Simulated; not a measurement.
# Si3Sn: a response run at many settings, part 3 of 4

Aim: for Si3Sn, find the equilibrium cell, tighten the relaxation for response calculations and vary one setting at a time.

DFT LDA, scalar-relativistic, plane waves, PAW. The steps go on from the part before. This is a trial structure built by rule; it need not be a known or stable form of this composition.

**4. Relaxing cell and atoms**

Input file input.yaml:

```yaml
crystal:
  lattice:
    - [4.1190639834, 0.0, 0.0]
    - [0.0, 4.1190639834, 0.0]
    - [0.0, 0.0, 4.1190639834]
  atoms:
    - { symbol: Si, position: [0.0, 0.5, 0.5] }
    - { symbol: Si, position: [0.5, 0.0, 0.5] }
    - { symbol: Si, position: [0.5, 0.5, 0.0] }
    - { symbol: Sn, position: [0.0, 0.0, 0.0] }
basis:
  ecutwfc: 420
kpoints:
  mp_grid: { grid: [10, 10, 10] }
hamiltonian:
  xc: lda
scf:
  occupations: { method: gaussian, width: 0.1 }
output:
  forces: true
  stress: true
  eigenvalues: true
relax:
  adjacent_minimum: "off"
  f_tol: 0.005
  max_steps: 80
  cell: { stress_tol: 0.05 }
```

Launch:

```bash
$ dft run input.yaml --threads 1 --pin off --max-ram 2560MiB --backend cpu --events-out ev --progress --plain --runs-dir out
```

Log, shortened:

```text
Warning: RAYON_NUM_THREADS=1 ignored (pool sized by the plan → 1); use --threads N
[...]
Pseudopotentials: kind: paw
Pseudopotential: Si, paw, valence charge 4, recommended cutoff 420 eV (normal), Si.paw
Pseudopotential: Sn, paw, valence charge 14, recommended cutoff 420 eV (normal), Sn.paw
Functional definition: SPW92
[...]
Crystal: 4 atoms, lattice volume = 69.887 Å³
Basis set: ecut = 420 eV, 1357 PW (Γ)
[...]
  cell:  # Å, volume = 70.1601 Å³
    - [4.124424902782041, 0.0, 6.419766481290786e-35]
    - [1.2839532962581572e-34, 4.124424902782041, 0.0]
    - [0.0, 0.0, 4.124424902782041]
  atoms:
    - { symbol: Si, position: [1.9025266509971725e-37, 0.5, 0.5] }
    - { symbol: Si, position: [0.5, -3.805053301945852e-37, 0.5] }
    - { symbol: Si, position: [0.5, 0.5, 2.4352341132481965e-37] }
    - { symbol: Sn, position: [1.4078697217195673e-36, 1.0654149245397444e-37, -2.435234113250135e-37] }
```

Wall time 29 s (1 thread of Arm Neoverse N1, shared host); peak memory 0.35 GiB.

The steps of the relaxation:

| step | E - E(step 1) (eV/cell) | largest force component (eV/Å) | pressure (GPa) | volume (Å³) |
| --- | --- | --- | --- | --- |
| 1 | 0.0000 | 0.0000 | 0.31 | 69.89 |
| 2 | 0.0000 | 0.0000 | -0.21 | 70.35 |
| 3 | -0.0002 | 0.0000 | 0.00 | 70.16 |
| 4 | -0.0003 | 0.0000 | 0.00 | 70.16 |

Step 1 is the start. Step 4 repeats the geometry before it on a plane-wave basis chosen anew for that cell, so its energy need not be comparable with the rows above.

|  | before | after | change |
| --- | --- | --- | --- |
| a (Å) | 4.119 | 4.124 | +0.1 % |
| b (Å) | 4.119 | 4.124 | +0.1 % |
| c (Å) | 4.119 | 4.124 | +0.1 % |
| volume (Å³/atom) | 17.47 | 17.54 | +0.4 % |
| shortest distance (Å) | 2.913 | 2.916 | +0.1 % |
| space group (0.01 Å) | Pm-3m | Pm-3m | same |

Forces and stress were held to the start's 48 operations: a distortion of lower symmetry was not tested.

**5. Changed: ecutwfc 44.1 Ry**

Input file input.yaml:

```yaml
crystal:
  lattice:
    - [4.1244249028, 0.0, 0.0]
    - [0.0, 4.1244249028, 0.0]
    - [0.0, 0.0, 4.1244249028]
  atoms:
    - { symbol: Si, position: [0.0, 0.5, 0.5] }
    - { symbol: Si, position: [0.5, 0.0, 0.5] }
    - { symbol: Si, position: [0.5, 0.5, 0.0] }
    - { symbol: Sn, position: [0.0, 0.0, 0.0] }
basis:
  ecutwfc: "44.1 Ry"
kpoints:
  mp_grid: { grid: [10, 10, 10] }
hamiltonian:
  xc: lda
scf:
  occupations: { method: gaussian, width: 0.1 }
output:
  forces: true
  eigenvalues: true
  stress: true
```

Launch:

```bash
$ dft run input.yaml --threads 1 --pin off --max-ram 2560MiB --backend cpu --events-out ev --progress --plain --runs-dir out
```

Log, shortened:

```text
Warning: RAYON_NUM_THREADS=1 ignored (pool sized by the plan → 1); use --threads N
[...]
Pseudopotentials: kind: paw
Pseudopotential: Si, paw, valence charge 4, recommended cutoff 420 eV (normal), Si.paw
Pseudopotential: Sn, paw, valence charge 14, recommended cutoff 420 eV (normal), Sn.paw
Functional definition: SPW92
[...]
Crystal: 4 atoms, lattice volume = 70.160 Å³
Basis set: ecut = 600.0110667240353 eV, 2325 PW (Γ)
[...]
  atom   4  Sn     0.00000000    -0.00000000    -0.00000000
[...]
--- Stress (GPa, compression-positive) ---
       -0.006699       0.000000       0.000000
       -0.000000      -0.006699       0.000000
       -0.000000       0.000000      -0.006699
  P = ⅓ Tr σ = -0.0067 GPa (-0.067 kbar)
--- Band table (eV; the first three rows and the last of 56) ---
  k-point 0: bands = ["-10.8521", "-10.8521", "-10.8331", "-10.8331", "-10.8331", "-2.6333", "5.9334", "5.9334", "5.9334", "5.9843", "5.9843", "6.4245", "12.7650", "12.7650", "12.7650", "13.8884", "13.8884"]
[...]
```

Wall time 13 s (1 thread of Arm Neoverse N1, shared host); peak memory 0.38 GiB.

```csv
run,ending,energy change,pressure (GPa),gap (eV),force (eV/Å),cycles,time
step 4,converged,0,0.0,0.00,0.00,-,29 s
variant,converged,-0.8 meV/atom,0.0,0.00,0.00,6,13 s
```

Changing the cutoff moves the energy by -0.8 meV/atom. More plane waves (600.011 against 420 eV) lower the energy, so the reference carries about that much basis error.

It is a trial structure (swap of Hf by Si in Hf3Sn), so another structure or a mixture of phases may lie lower.

**6. A stricter relaxation, with the smearing for a metal**

Response runs need a geometry at rest under their own mesh and occupations; hence this stricter relaxation.

Input file input.yaml:

```yaml
crystal:
  lattice:
    - [4.1244249028, 0.0, 0.0]
    - [0.0, 4.1244249028, 0.0]
    - [0.0, 0.0, 4.1244249028]
  atoms:
    - { symbol: Si, position: [0.0, 0.5, 0.5] }
    - { symbol: Si, position: [0.5, 0.0, 0.5] }
    - { symbol: Si, position: [0.5, 0.5, 0.0] }
    - { symbol: Sn, position: [0.0, 0.0, 0.0] }
basis:
  ecutwfc: 420
kpoints:
  mp_grid: { grid: [10, 10, 10] }
hamiltonian:
  xc: lda
scf:
  occupations: { method: fermi_dirac, width: 0.15 }
output:
  forces: true
  stress: true
  eigenvalues: true
relax:
  adjacent_minimum: "off"
  f_tol: 0.001
  max_steps: 60
  cell: { stress_tol: 0.01 }
```

Launch:

```bash
$ dft run input.yaml --threads 1 --pin off --max-ram 2560MiB --backend cpu --events-out ev --progress --plain --runs-dir out
```

Log, shortened:

```text
Warning: RAYON_NUM_THREADS=1 ignored (pool sized by the plan → 1); use --threads N
[...]
Pseudopotentials: kind: paw
Pseudopotential: Si, paw, valence charge 4, recommended cutoff 420 eV (normal), Si.paw
Pseudopotential: Sn, paw, valence charge 14, recommended cutoff 420 eV (normal), Sn.paw
Functional definition: SPW92
[...]
Crystal: 4 atoms, lattice volume = 70.160 Å³
Basis set: ecut = 420 eV, 1357 PW (Γ)
[...]
  cell:  # Å, volume = 70.2948 Å³
    - [4.12706191978169, -3.4506244836937977e-34, 0.0]
    - [-3.7716128077583367e-34, 4.12706191978169, -1.3040150665121908e-34]
    - [0.0, -1.3040150665121908e-34, 4.12706191978169]
  atoms:
    - { symbol: Si, position: [-8.755447682596102e-35, 0.5, 0.5] }
    - { symbol: Si, position: [0.5, -2.529351552749907e-35, 0.5] }
    - { symbol: Si, position: [0.5, 0.5, -1.167393024346151e-35] }
    - { symbol: Sn, position: [-3.307613568981333e-35, -1.7510895365191353e-35, 3.891310081154132e-36] }
```

Run time: 34 s. Hardware: 1 thread of Arm Neoverse N1, shared host; peak memory 0.36 GiB.

Step by step:

| step | E - E(step 1) (eV/cell) | largest force component (eV/Å) | pressure (GPa) | volume (Å³) |
| --- | --- | --- | --- | --- |
| 1 | 0.0000 | 0.0000 | 0.15 | 70.16 |
| 2 | 0.0000 | 0.0000 | -0.10 | 70.39 |
| 3 | 0.0000 | 0.0000 | 0.00 | 70.29 |
| 4 | -0.0001 | 0.0000 | 0.00 | 70.29 |

Step 1 is the start. Step 4 repeats the geometry before it on a plane-wave basis chosen anew for that cell, so its energy need not be comparable with the rows above.

|  | before | after | change |
| --- | --- | --- | --- |
| a (Å) | 4.124 | 4.127 | +0.1 % |
| b (Å) | 4.124 | 4.127 | +0.1 % |
| c (Å) | 4.124 | 4.127 | +0.1 % |
| volume (Å³/atom) | 17.54 | 17.57 | +0.2 % |
| shortest distance (Å) | 2.916 | 2.918 | +0.1 % |
| space group (0.01 Å) | Pm-3m | Pm-3m | same |

Forces and stress were held to the start's 48 operations: a distortion of lower symmetry was not tested.

**7. The reference run: phonons at Γ**

Input file input.yaml:

```yaml
crystal:
  lattice:
    - [4.1270619198, 0.0, 0.0]
    - [0.0, 4.1270619198, 0.0]
    - [0.0, 0.0, 4.1270619198]
  atoms:
    - { symbol: Si, position: [0.0, 0.5, 0.5] }
    - { symbol: Si, position: [0.5, 0.0, 0.5] }
    - { symbol: Si, position: [0.5, 0.5, 0.0] }
    - { symbol: Sn, position: [0.0, 0.0, 0.0] }
basis:
  ecutwfc: 420
kpoints:
  mp_grid: { grid: [10, 10, 10] }
hamiltonian:
  xc: lda
scf:
  occupations: { method: fermi_dirac, width: 0.15 }
output:
  eigenvalues: true
phonons:
  method: dfpt
```

Launch:

```bash
$ dft run input.yaml --threads 1 --pin off --max-ram 2560MiB --backend cpu --events-out ev --progress --plain --runs-dir out
```

Log, shortened:

```text
Warning: RAYON_NUM_THREADS=1 ignored (pool sized by the plan → 1); use --threads N
zone centre: on kpoints.mp_grid the ground state, and the responses unless they are solved on pairs of k-points, stand on 216 of the mesh's 1000 k-points, reduced under 8 symmetry operations, with k and −k counted as one. Each operation leaves every solved displacement unchanged or reverses it
[...]
Pseudopotentials: kind: paw
[...]
  k mesh reduced under 8 symmetry operations, with k and −k counted as one. Each operation leaves every solved displacement unchanged or reverses it
  ASR residual: 1.642e-5 → 0.000e0 eV/Å²; symmetrization residual: 1.314e-6 eV/Å²
  ASR residual per site (eV/Å²): 1.64e-5 1.64e-5 1.64e-5 1.60e-5
  Γ frequencies (cm⁻¹): -167.25 -167.25 -167.25 -80.51 -80.51 -80.51 0.00 0.00 0.00 177.34 177.34 177.34
  non-analytic LO–TO correction: not included (Born effective charges unavailable; polar crystals: no LO–TO splitting at Γ)
```

Run time: 3.1 min. Hardware: 1 thread of Arm Neoverse N1, shared host; peak memory 1.2 GiB.

The optical modes at Γ, the three translations left out (i: imaginary):

```csv
cm⁻¹,modes
167i,3
81i,3
177,3
```

**8. The same with k mesh shifted by half a step**

Changes to input.yaml since step 7:

```diff
@@ -13,3 +13,3 @@
 kpoints:
-  mp_grid: { grid: [10, 10, 10] }
+  mp_grid: { grid: [10, 10, 10], shift: [0.5, 0.5, 0.5] }
 hamiltonian:
```

Launch:

```bash
$ dft run input.yaml --threads 1 --pin off --max-ram 2560MiB --backend cpu --events-out ev --progress --plain --runs-dir out
```

Log, shortened:

```text
[...]
SCF converged after 9 iterations
Free energy (F): -7703.329122 eV
[...]
E sigma→0 (E₀):  -7703.258354 eV
Entropy (-TS):   -0.141537 eV (-35.384 meV/atom)
Fermi energy:    10.632808 eV
[...]
--- Band table (eV; the first three rows and the last of 125) ---
[... band rows left out ...]
[...]
--- Phonons (Γ-DFPT): 3 representative perturbations + reference, on 125 of 1000 k-points (Σ response iterations 9) ---
  k mesh reduced under 8 symmetry operations, with k and −k counted as one. Each operation leaves every solved displacement unchanged or reverses it
  ASR residual: 7.147e-5 → 0.000e0 eV/Å²; symmetrization residual: 3.394e-7 eV/Å²
  ASR residual per site (eV/Å²): 2.81e-5 2.81e-5 2.81e-5 7.15e-5
  Γ frequencies (cm⁻¹): -162.84 -162.84 -162.84 -67.15 -67.15 -67.15 0.00 0.00 0.00 181.52 181.52 181.52
  non-analytic LO–TO correction: not included (Born effective charges unavailable; polar crystals: no LO–TO splitting at Γ)
```

Wall time 1.8 min (1 thread of Arm Neoverse N1, shared host); peak memory 0.78 GiB.

**9. Changed: SCF threshold 1e-12 eV**

Changes to input.yaml since step 8:

```diff
@@ -13,3 +13,3 @@
 kpoints:
-  mp_grid: { grid: [10, 10, 10], shift: [0.5, 0.5, 0.5] }
+  mp_grid: { grid: [10, 10, 10] }
 hamiltonian:
@@ -18,2 +18,3 @@
   occupations: { method: fermi_dirac, width: 0.15 }
+  convergence: { dr2_threshold: 1.0e-12 }
 output:
```

Launch:

```bash
$ dft run input.yaml --threads 1 --pin off --max-ram 2560MiB --backend cpu --events-out ev --progress --plain --runs-dir out
```

Log, shortened:

```text
[...]
SCF converged after 9 iterations
Free energy (F): -7703.333704 eV
[...]
E sigma→0 (E₀):  -7703.262917 eV
Entropy (-TS):   -0.141573 eV (-35.393 meV/atom)
Fermi energy:    10.643914 eV
[...]
--- Band table (eV; the first three rows and the last of 216) ---
[... band rows left out ...]
[...]
--- Phonons (Γ-DFPT): 3 representative perturbations + reference, on 216 of 1000 k-points (Σ response iterations 15) ---
  k mesh reduced under 8 symmetry operations, with k and −k counted as one. Each operation leaves every solved displacement unchanged or reverses it
  ASR residual: 1.555e-5 → 0.000e0 eV/Å²; symmetrization residual: 3.824e-8 eV/Å²
  ASR residual per site (eV/Å²): 1.55e-5 1.55e-5 1.55e-5 1.27e-5
  Γ frequencies (cm⁻¹): -167.25 -167.25 -167.25 -80.51 -80.51 -80.51 0.00 0.00 0.00 177.34 177.34 177.34
  non-analytic LO–TO correction: not included (Born effective charges unavailable; polar crystals: no LO–TO splitting at Γ)
```

Wall time 4 min (1 thread of Arm Neoverse N1, shared host); peak memory 1.2 GiB.

(Continued in part 4 of 4.)
